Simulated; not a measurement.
# Zr2Al3N: one candidate of a structure search, part 2 of 3

Aim: relax a trial structure of Zr2Al3N and see where it ends.

DFT PBE, scalar-relativistic, plane waves, PAW.

## 4. Another rough relaxation

The end of the coarse run is made exact in the group found at a tolerance of 0.06 Å and reduced to its primitive cell.

input.yaml

```yaml
crystal:
  lattice:
    - [5.2576385229, 0.0, 0.0]
    - [-2.6288192615, 4.5532485248, 0.0]
    - [0.0, 0.0, 6.8604047904]
  atoms:
    - { symbol: Zr, position: [0.0, 0.0, 0.7782870038] }
    - { symbol: Zr, position: [0.0, 0.0, 0.2217129962] }
    - { symbol: Al, position: [0.5, 0.0, 0.0] }
    - { symbol: Al, position: [0.0, 0.5, 0.0] }
    - { symbol: Al, position: [0.5, 0.5, 0.0] }
    - { symbol: "N", position: [0.0, 0.0, 0.5] }
basis:
  ecutwfc: 420
kpoints:
  mp_grid: { grid: [6, 6, 4] }
hamiltonian:
  xc: pbe
scf:
  occupations: { method: gaussian, width: 0.1 }
  lower_state_search: "off"
output:
  forces: true
  stress: true
  eigenvalues: true
relax:
  adjacent_minimum: "off"
  f_tol: 0.04
  max_steps: 70
  cell: { stress_tol: 0.4 }
```

On the command line:

```bash
> dft run input.yaml --threads 1 --pin off --max-ram 2560MiB --backend cpu --events-out ev --progress --plain --runs-dir out
```

The program printed:

```text
Warning: RAYON_NUM_THREADS=1 ignored (pool sized by the plan → 1); use --threads N
Engine: dft, aarch64-unknown-linux-gnu
Pseudopotentials: kind: paw
Pseudopotential: Zr, paw, valence charge 12, recommended cutoff 420 eV (normal), Zr.paw
Pseudopotential: Al, paw, valence charge 3, recommended cutoff 420 eV (normal), Al.paw
Pseudopotential: N, paw, valence charge 5, recommended cutoff 420 eV (normal), N.paw
Functional definition: PBE
  parameter kappa = 0.804
  parameter beta = 0.06672455060314922
  exchange = pbe_x(kappa = kappa, mu = beta*pi^2/3)
  correlation = pbe_c(beta = beta)
Crystal: 6 atoms, lattice volume = 164.234 Å³
Basis set: ecut = 420 eV, 3221 PW (Γ), exchange–correlation on 72×72×96 points (8 copies of the dense FFT grid, shifted against one another)
Bands: 25, of which v1, the nominal top of the filled ones, is band 19 counted from 1 (18 counted from 0)
Symmetry: 24 space group operations
Space group: P6/mmm (ITA 191), of the structure as read, at distance tolerance 5.5e-5 Å
k-points: 21 of 144
Non-local potential: Zr, projectors of the file, l = 0: 3, l = 1: 2, l = 2: 2, l = 3: 2
Non-local potential: Al, projectors of the file, l = 0: 2, l = 1: 2, l = 2: 1
Non-local potential: N, projectors of the file, l = 0: 2, l = 1: 2, l = 2: 1
PAW form: soft (Blöchl's): semilocal exchange-correlation on the pseudo side does not see the compensation charge
PAW one-centre angular grid: Zr, 590 points (default); XC on 64 Gauss nodes
PAW one-centre angular grid: Al, 110 points (default); XC on 64 Gauss nodes
PAW one-centre angular grid: N, 110 points (default); XC on 64 Gauss nodes
Initial density: superposition of atomic densities (neutral atoms: chi_scale 0, normalization atom), corrected by the library's trained network
Initial wavefunctions: pseudopotential atomic-orbital guess
Functional: x = pbe(κ = 0.804, μ = 0.2195149727645171), c = pbe(β = 0.06672455060314922)
SCF iter   1: F=—  HF=-10364.098296 eV  |F-HF|=—  |Δ(HF+E_count)|=         —  Δρ=6.76e-3  dr2=2.42e-1  ethr=1.77e-3  ⟨swp⟩=6.6  Hψ=2597  notcnv=0
preconditioner: auto → LDOS  [metal: Δε(μ)=0.026 eV  Ē_g=5.356 eV  σ=0.100 eV  W_gap=0.14  n_scr=22 (ndim 8)  ℏωp=13.6 eV  f_vac=0.130  D(μ)=1.36/eV (n_scr^D=2)  β→1.0]
SCF iter   2: F=—  HF=-10364.213252 eV  |F-HF|=—  |Δ(HF+E_count)|=   1.15e-1  Δρ=1.68e-2  dr2=9.08e-1  ethr=6.37e-4  ⟨swp⟩=3.7  Hψ=1329  notcnv=0  defer=24  recentre
SCF iter   3: F=—  HF=-10364.058987 eV  |F-HF|=—  |Δ(HF+E_count)|=   1.54e-1  Δρ=5.34e-3  dr2=9.42e-2  ethr=6.37e-4  ⟨swp⟩=2.8  Hψ=1062  notcnv=0  defer=14
SCF iter   4: F=—  HF=-10364.042614 eV  |F-HF|=—  |Δ(HF+E_count)|=   1.64e-2  Δρ=7.67e-4  dr2=1.06e-3  ethr=2.48e-4  ⟨swp⟩=2.0  Hψ=846  notcnv=0  defer=22
SCF iter   5: F=—  HF=-10364.042895 eV  |F-HF|=—  |Δ(HF+E_count)|=   2.81e-4  Δρ=2.06e-4  dr2=5.84e-5  ethr=2.78e-6  ⟨swp⟩=2.0  Hψ=733  notcnv=0  defer=22
SCF iter   6: F=—  HF=-10364.042858 eV  |F-HF|=—  |Δ(HF+E_count)|=   3.67e-5  Δρ=3.88e-5  dr2=2.43e-6  ethr=1.54e-7  ⟨swp⟩=2.0  Hψ=737  notcnv=0  defer=23
SCF iter   7: F=—  HF=-10364.042861 eV  |F-HF|=—  |Δ(HF+E_count)|=   2.58e-6  Δρ=1.22e-5  dr2=2.49e-7  ethr=6.41e-9  ⟨swp⟩=2.0  Hψ=863  notcnv=0  defer=23
SCF iter   8: F=-10364.042861 eV  HF=-10364.042861 eV  |F-HF|=1.38e-8  |Δ(HF+E_count)|=   1.06e-7  Δρ=3.38e-6  dr2=1.05e-8  ethr=2.63e-10  ⟨swp⟩=10.5  Hψ=2479  notcnv=0
SCF 1 converged in 8 iterations: F = -10364.042861 eV  dr2 = 1.05e-8
relax step   1: F+E_penalty+E_count = -10364.04286107 eV  Δ(F+E_penalty+E_count) = +0.000e0 eV  max|allowed force component| = 9.530e-2 eV/Å  Δτ_max = 0.0000 Å  P = -0.287 GPa  Ω = 164.234 Å³  (8 SCF iters, dr2 threshold 1.00e-7 eV, accepted)
Crystal: 6 atoms, lattice volume = 161.019 Å³
Basis set: ecut = 420 eV, 3125 PW (Γ), exchange–correlation on 72×72×96 points (8 copies of the dense FFT grid, shifted against one another)
Initial density: handed on by an earlier stage of this run
Initial wavefunctions: those handed on with the density
iter 1 solved again at ethr=1.81e-4 eV; its pass at ethr=3.10e-3 eV (dr2=6.89e-2 eV) is discarded
SCF iter   1: F=—  HF=-10364.034694 eV  |F-HF|=—  |Δ(HF+E_count)|=         —  Δρ=5.13e-3  dr2=7.12e-2  ethr=1.81e-4  ⟨swp⟩=1.2  Hψ=3145  notcnv=0
preconditioner: auto → LDOS  [metal: Δε(μ)=0.082 eV  Ē_g=5.404 eV  σ=0.100 eV  W_gap=0.43  n_scr=22 (ndim 8)  ℏωp=13.7 eV  f_vac=0.125  D(μ)=1.46/eV (n_scr^D=2)  β→1.0]
SCF iter   2: F=—  HF=-10364.119404 eV  |F-HF|=—  |Δ(HF+E_count)|=   8.47e-2  Δρ=1.39e-2  dr2=5.55e-1  ethr=1.81e-4  ⟨swp⟩=3.0  Hψ=1075  notcnv=0  recentre
SCF iter   3: F=—  HF=-10364.023171 eV  |F-HF|=—  |Δ(HF+E_count)|=   9.62e-2  Δρ=2.90e-3  dr2=1.90e-2  ethr=1.81e-4  ⟨swp⟩=2.5  Hψ=1161  notcnv=0  defer=19
SCF iter   4: F=—  HF=-10364.020053 eV  |F-HF|=—  |Δ(HF+E_count)|=   3.12e-3  Δρ=4.69e-4  dr2=1.05e-4  ethr=5.00e-5  ⟨swp⟩=2.0  Hψ=696  notcnv=0  defer=19
SCF iter   5: F=—  HF=-10364.019992 eV  |F-HF|=—  |Δ(HF+E_count)|=   6.12e-5  Δρ=8.93e-5  dr2=9.99e-6  ethr=2.76e-7  ⟨swp⟩=2.1  Hψ=788  notcnv=0  defer=19
SCF iter   6: F=-10364.019993 eV  HF=-10364.019993 eV  |F-HF|=8.56e-8  |Δ(HF+E_count)|=   1.37e-6  Δρ=1.48e-5  dr2=3.62e-7  ethr=1.58e-9  ⟨swp⟩=7.7  Hψ=2782  notcnv=0
SCF 2 converged in 6 iterations: F = -10364.019993 eV  dr2 = 3.62e-7
relax step   2: F+E_penalty+E_count = -10364.01999298 eV  Δ(F+E_penalty+E_count) = +2.287e-2 eV  max|allowed force component| = 6.634e-1 eV/Å  Δτ_max = 0.0439 Å  P = +0.753 GPa  Ω = 161.019 Å³  energy of the carried Pulay correction = +1.736e-3 eV  (6 SCF iters, dr2 threshold 6.00e-7 eV, rejected (line search))
Crystal: 6 atoms, lattice volume = 163.515 Å³
Basis set: ecut = 420 eV, 3209 PW (Γ), exchange–correlation on 72×72×96 points (8 copies of the dense FFT grid, shifted against one another)
iter 1 solved again at ethr=1.10e-4 eV; its pass at ethr=3.10e-3 eV (dr2=4.19e-2 eV) is discarded
SCF iter   1: F=—  HF=-10364.056765 eV  |F-HF|=—  |Δ(HF+E_count)|=         —  Δρ=3.90e-3  dr2=4.06e-2  ethr=1.10e-4  ⟨swp⟩=1.1  Hψ=3058  notcnv=0
preconditioner: auto → LDOS  [metal: Δε(μ)=0.094 eV  Ē_g=5.408 eV  σ=0.100 eV  W_gap=0.48  n_scr=22 (ndim 8)  ℏωp=13.6 eV  f_vac=0.126  D(μ)=1.53/eV (n_scr^D=2)  β→1.0]
SCF iter   2: F=—  HF=-10364.109644 eV  |F-HF|=—  |Δ(HF+E_count)|=   5.29e-2  Δρ=1.12e-2  dr2=3.64e-1  ethr=1.07e-4  ⟨swp⟩=3.0  Hψ=1067  notcnv=0  recentre
SCF iter   3: F=—  HF=-10364.050373 eV  |F-HF|=—  |Δ(HF+E_count)|=   5.93e-2  Δρ=2.23e-3  dr2=1.18e-2  ethr=1.07e-4  ⟨swp⟩=2.7  Hψ=1165  notcnv=0  defer=20
SCF iter   4: F=—  HF=-10364.048369 eV  |F-HF|=—  |Δ(HF+E_count)|=   2.00e-3  Δρ=3.15e-4  dr2=4.50e-5  ethr=3.10e-5  ⟨swp⟩=2.0  Hψ=688  notcnv=0  defer=20
SCF iter   5: F=—  HF=-10364.048329 eV  |F-HF|=—  |Δ(HF+E_count)|=   4.06e-5  Δρ=5.94e-5  dr2=4.33e-6  ethr=1.18e-7  ⟨swp⟩=2.2  Hψ=808  notcnv=0  defer=20
SCF iter   6: F=—  HF=-10364.048331 eV  |F-HF|=—  |Δ(HF+E_count)|=   2.27e-6  Δρ=8.72e-6  dr2=2.13e-7  ethr=1.14e-8  ⟨swp⟩=2.0  Hψ=851  notcnv=0  defer=20
SCF iter   7: F=—  HF=-10364.048331 eV  |F-HF|=—  |Δ(HF+E_count)|=   3.79e-7  Δρ=3.47e-6  dr2=1.75e-8  ethr=5.60e-10  ⟨swp⟩=2.0  Hψ=716  notcnv=0  defer=19
SCF iter   8: F=-10364.048331 eV  HF=-10364.048331 eV  |F-HF|=1.09e-11  |Δ(HF+E_count)|=   1.68e-8  Δρ=6.45e-7  dr2=8.09e-10  ethr=1.01e-11  ⟨swp⟩=9.0  Hψ=2423  notcnv=0
SCF 3 converged in 8 iterations: F = -10364.048331 eV  dr2 = 8.09e-10
relax step   3: F+E_penalty+E_count = -10364.04833068 eV  Δ(F+E_penalty+E_count) = -5.470e-3 eV  max|allowed force component| = 1.602e-2 eV/Å  Δτ_max = 0.0107 Å  P = -0.030 GPa  Ω = 163.515 Å³  energy of the carried Pulay correction = +3.852e-4 eV  (8 SCF iters, accepted)
Initial wavefunctions: pseudopotential atomic-orbital guess (no wavefunctions were taken with the density)
iter 1 solved again at ethr=3.15e-7 eV; its pass at ethr=3.10e-3 eV (dr2=1.20e-4 eV) is discarded
SCF iter   1: F=—  HF=-10364.047967 eV  |F-HF|=—  |Δ(HF+E_count)|=         —  Δρ=1.77e-5  dr2=7.86e-8  ethr=3.15e-7  ⟨swp⟩=3.5  Hψ=4124  notcnv=0
eigensolver tolerance schedule: the retry pair's looser diagonalisation over-reported the residual by 1523.59 of it (diagonalisation noise at 0.18 of the residual, at the tolerance the schedule requests for it); recorded, not acted on — ethr = c·dr2/N_el stays at c = 1.0e-1
preconditioner: auto → LDOS  [metal: Δε(μ)=0.092 eV  Ē_g=5.382 eV  σ=0.100 eV  W_gap=0.46  n_scr=22 (ndim 8)  ℏωp=13.6 eV  f_vac=0.126  D(μ)=1.48/eV (n_scr^D=2)  β→1.0]
SCF iter   2: F=—  HF=-10364.047901 eV  |F-HF|=—  |Δ(HF+E_count)|=   6.60e-5  Δρ=1.61e-5  dr2=6.17e-7  ethr=2.07e-10  ⟨swp⟩=3.0  Hψ=1172  notcnv=0
SCF iter   3: F=—  HF=-10364.047901 eV  |F-HF|=—  |Δ(HF+E_count)|=   7.51e-8  Δρ=7.84e-6  dr2=1.74e-7  ethr=2.07e-10  ⟨swp⟩=3.1  Hψ=961  notcnv=0
SCF iter   4: F=—  HF=-10364.047901 eV  |F-HF|=—  |Δ(HF+E_count)|=   2.69e-8  Δρ=2.24e-6  dr2=1.25e-8  ethr=2.07e-10  ⟨swp⟩=2.0  Hψ=718  notcnv=0
SCF iter   5: F=-10364.047901 eV  HF=-10364.047901 eV  |F-HF|=3.27e-10  |Δ(HF+E_count)|=   1.96e-9  Δρ=3.22e-7  dr2=3.57e-10  ethr=1.01e-11  ⟨swp⟩=4.3  Hψ=2122  notcnv=0
SCF 4 converged in 5 iterations: F = -10364.047901 eV  dr2 = 3.57e-10
relax step   4: F+E_penalty+E_count = -10364.04790072 eV  Δ(F+E_penalty+E_count) = +4.300e-4 eV  max|allowed force component| = 1.594e-2 eV/Å  Δτ_max = 0.0000 Å  P = -0.034 GPa  Ω = 163.515 Å³  stress off target by 2.20e-1 GPa  SCF on the basis re-selected at this cell (its energy is not comparable with the rows above)  (5 SCF iters)
basis re-selected at this cell: Δ(F+E_penalty+E_count) = +4.300e-4 eV, ΔP = -0.004 GPa vs the last step (what re-selecting the basis moved, of the pressure what is left beyond the Pulay correction that the steps carried, after the strain that the cell walked since its last selection, with what the two solves' SCF thresholds leave and, on support functions, any second-order correction that the steps lacked; it is no measure of the basis error at this ecutwfc). This SCF's stress stands 2.20e-1 GPa from its target on what of the cell is left free (relax.cell.stress_tol is 4.00e-1 GPa) and its largest allowed force component is 1.59e-2 eV/Å (relax.f_tol is 4.00e-2 eV/Å): within both
SCF converged after 5 iterations
Free energy (F): -10364.047901 eV
Harris-Foulkes:  -10364.047901 eV  (|F-HF|=3.27e-10)
Internal energy: -10364.040489 eV  (E = F + TS)
E sigma→0 (E₀):  -10364.044195 eV
Entropy (-TS):   -0.007412 eV (-1.235 meV/atom)
Fermi energy:    4.971844 eV
--- Per-component energies (eV) ---
  E_band       = -417.991196
  E_kinetic    = 860.024637
  E_local      = -2906.168381  (includes V_loc(G=0)·N_el)
  E_nonlocal   = 238.715515
  E_hartree    = 1059.901613
  E_xc         = -498.544380
  E_vxc        = -539.348860  (∫ρ·V_xc dr)
  E_paw        = -7437.801881  (= ΣΔE_a)
  E_vpaw       = -191.017742  (= ΣTr[D̂ρ^β])
  E_aug_tail   = 0.000138  (compensation charges beyond the density's cutoff)
  E_ewald      = -1680.167751
  E_smearing   = -0.007412  (= −TS)
  E_closure    = -0.000000  (closes the sum)
  Σ components = -10364.047901   (vs F -10364.047901, Δ=0.00e0)
--- Forces (eV/Å), atoms counted from 1 ---
  atom   1  Zr     0.00000000     0.00000000    -0.01593829
  atom   2  Zr     0.00000000     0.00000000     0.01593829
  atom   3  Al     0.00000000     0.00000000     0.00000000
  atom   4  Al    -0.00000000     0.00000000     0.00000000
  atom   5  Al     0.00000000    -0.00000000     0.00000000
  atom   6  N      0.00000000    -0.00000000     0.00000000
  max |Σ_I F_I| component: 3.47e-18 eV/Å
--- Stress (GPa, compression-positive) ---
        0.059821      -0.000000       0.000000
       -0.000000       0.059821       0.000000
        0.000000       0.000000      -0.220323
  P = ⅓ Tr σ = -0.0336 GPa (-0.336 kbar)
--- Band table (eV; the first three rows and the last of 21) ---
  k-point 0: bands = ["-44.0929", "-44.0388", "-22.6987", "-22.1390", "-22.1390", "-22.1086", "-22.0698", "-22.0698", "-7.6244", "-3.0656", "1.7424", "1.7424", "2.0506", "2.4245", "2.4320", "2.6621", "2.6621", "3.6394", "3.6394", "4.8983", "5.4401", "5.4401", "7.0204", "7.3582", "7.3582"]
  k-point 1: bands = ["-44.0913", "-44.0405", "-22.6398", "-22.1755", "-22.1348", "-22.1348", "-22.0742", "-22.0742", "-7.5235", "-3.1056", "1.4722", "1.9486", "1.9486", "2.2470", "2.4269", "2.6771", "2.6771", "3.2452", "3.2452", "5.3767", "5.3767", "5.8994", "7.3374", "7.7624", "7.7624"]
  k-point 2: bands = ["-44.0896", "-44.0422", "-22.5560", "-22.2674", "-22.1298", "-22.1298", "-22.0792", "-22.0792", "-7.4173", "-3.1528", "1.0146", "2.1450", "2.4294", "2.5095", "2.5095", "2.5222", "2.5222", "2.6924", "2.6924", "5.3151", "5.3151", "6.9515", "7.6363", "8.3499", "8.3499"]
  k-point 20: bands = ["-44.0895", "-44.0422", "-22.5550", "-22.2672", "-22.1328", "-22.1328", "-22.0808", "-22.0808", "-7.4090", "-1.3640", "-1.3640", "-0.1013", "1.7057", "2.3781", "2.3781", "3.7375", "3.7375", "4.2930", "4.2930", "4.9501", "6.4335", "6.4335", "6.8568", "6.8568", "7.7748"]
--- Relaxed structure (3 steps of the walk, 2 accepted, 1 SCFs on fresh bases) ---
  F+E_penalty+E_count = -10364.04790072 eV   max|allowed force component| = 1.594e-2 eV/Å   (the final SCF, on the basis selected at the relaxed cell)
  cell:  # Å, volume = 163.5146 Å³
    - [5.26403379109372, 2.890255552688409e-11, 0.0]
    - [-2.63201689557189, 4.558786989452417, 0.0]
    - [0.0, 0.0, 6.813787539267229]
  atoms:
    - { symbol: Zr, position: [-8.130453158476454e-37, -2.6436207219841065e-36, 0.7798503107803485] }
    - { symbol: Zr, position: [1.8305754061583762e-36, 2.643620721977655e-36, 0.22014968921965147] }
    - { symbol: Al, position: [0.5, -4.0389678347315804e-28, 0.0] }
    - { symbol: Al, position: [0.0, 0.5, 0.0] }
    - { symbol: Al, position: [0.5, 0.49999999999999994, 0.0] }
    - { symbol: N, position: [5.0876504515536545e-37, -3.225553180320073e-48, 0.5] }
```

Run time: 27 s. Hardware: 1 thread of Arm Neoverse V2, shared host; peak memory 0.42 GiB.

Relaxation path:

| step | energy from step 1 (eV/cell) | largest force component (eV/Å) | pressure (GPa) | volume (Å³) |
| --- | --- | --- | --- | --- |
| 1 | 0.0000 | 0.0953 | -0.29 | 164.23 |
| 2 | 0.0229 | 0.6634 | 0.75 | 161.02 |
| 3 | -0.0055 | 0.0160 | -0.03 | 163.51 |
| 4 | -0.0050 | 0.0159 | -0.03 | 163.51 |

Step 1 is the start. Step 4 repeats the geometry before it on a plane-wave basis chosen anew for that cell, so its energy need not be comparable with the rows above. Step 2 was tried and not accepted.

|  | before | after | change |
| --- | --- | --- | --- |
| a (Å) | 5.258 | 5.264 | +0.1 % |
| b (Å) | 5.258 | 5.264 | +0.1 % |
| c (Å) | 6.860 | 6.814 | -0.7 % |
| volume (Å³/atom) | 27.37 | 27.25 | -0.4 % |
| shortest distance (Å) | 1.909 | 1.907 | -0.1 % |
| space group (0.01 Å) | P6/mmm | P6/mmm | same |

Forces and stress were held to the start's 24 operations: a distortion of lower symmetry was not tested.

## 5. Spin check on a coarse mesh

input.yaml

```yaml
crystal:
  lattice:
    - [5.2640337911, 0.0, 0.0]
    - [-2.6320168955, 4.5587869895, 0.0]
    - [0.0, 0.0, 6.8137875393]
  atoms:
    - { symbol: Zr, position: [0.0, 0.0, 0.7798503108], spin: 1.0 }
    - { symbol: Zr, position: [0.0, 0.0, 0.2201496892], spin: 1.0 }
    - { symbol: Al, position: [0.5, 0.0, 0.0] }
    - { symbol: Al, position: [0.0, 0.5, 0.0] }
    - { symbol: Al, position: [0.5, 0.5, 0.0] }
    - { symbol: "N", position: [0.0, 0.0, 0.5] }
basis:
  ecutwfc: 420
kpoints:
  mp_grid: { grid: [6, 6, 4] }
hamiltonian:
  xc: pbe
scf:
  occupations: { method: gaussian, width: 0.1 }
  lower_state_search: "off"
output:
  forces: true
  stress: true
  eigenvalues: true
  populations: true
magnetization:
  spin_polarized: true
```

On the command line:

```bash
> dft run input.yaml --threads 1 --pin off --max-ram 2560MiB --backend cpu --events-out ev --progress --plain --runs-dir out
```

The program printed, shortened:

```text
[...]
SCF converged after 17 iterations
Magnetization: 0.0000 μB (19.0000 up, 19.0000 down)
Absolute magnetization: 0.0000 μB (∫|ρ↑−ρ↓|, with the PAW one-centre terms)
Spin contamination: 0.0000 ħ² per cell (⟨S²⟩ above its minimum at these occupations)
[...]
        0.000000       0.000000      -0.220335
  P = ⅓ Tr σ = -0.0336 GPa (-0.336 kbar)
--- Band table (eV; the first three rows and the last of 42) ---
[... band rows left out ...]
[...]
--- Löwdin populations: 6 sites ---
  site symbol       q [e]    m [muB]
     0     Zr     11.1847     0.0000
     1     Zr     11.1847     0.0000
     2     Al      3.3040     0.0000
     3     Al      3.3040     0.0000
     4     Al      3.3040     0.0000
     5      N      5.5137    -0.0000
  spilling = 0.005393 (of n_electrons = 38.000000)
```

It took 23 s on 1 thread of Arm Neoverse V2, shared host; peak memory 0.47 GiB.

By site:

```csv
atom,Löwdin electrons
Zr1,11.18
Zr2,11.18
Al3,3.30
Al4,3.30
Al5,3.30
N6,5.51
```

The Löwdin counts miss 0.20 of the 38 electrons, which the atomic orbitals do not span, so they are no charges.

The same cell is solved with trial moments on Zr. The largest site moment that stays is 0.00 μB and the cell's total 0.00 μB. The workflow keeps spin only above 0.25 μB on a site, so the next run goes without spin.

(Continued in part 3 of 3.)
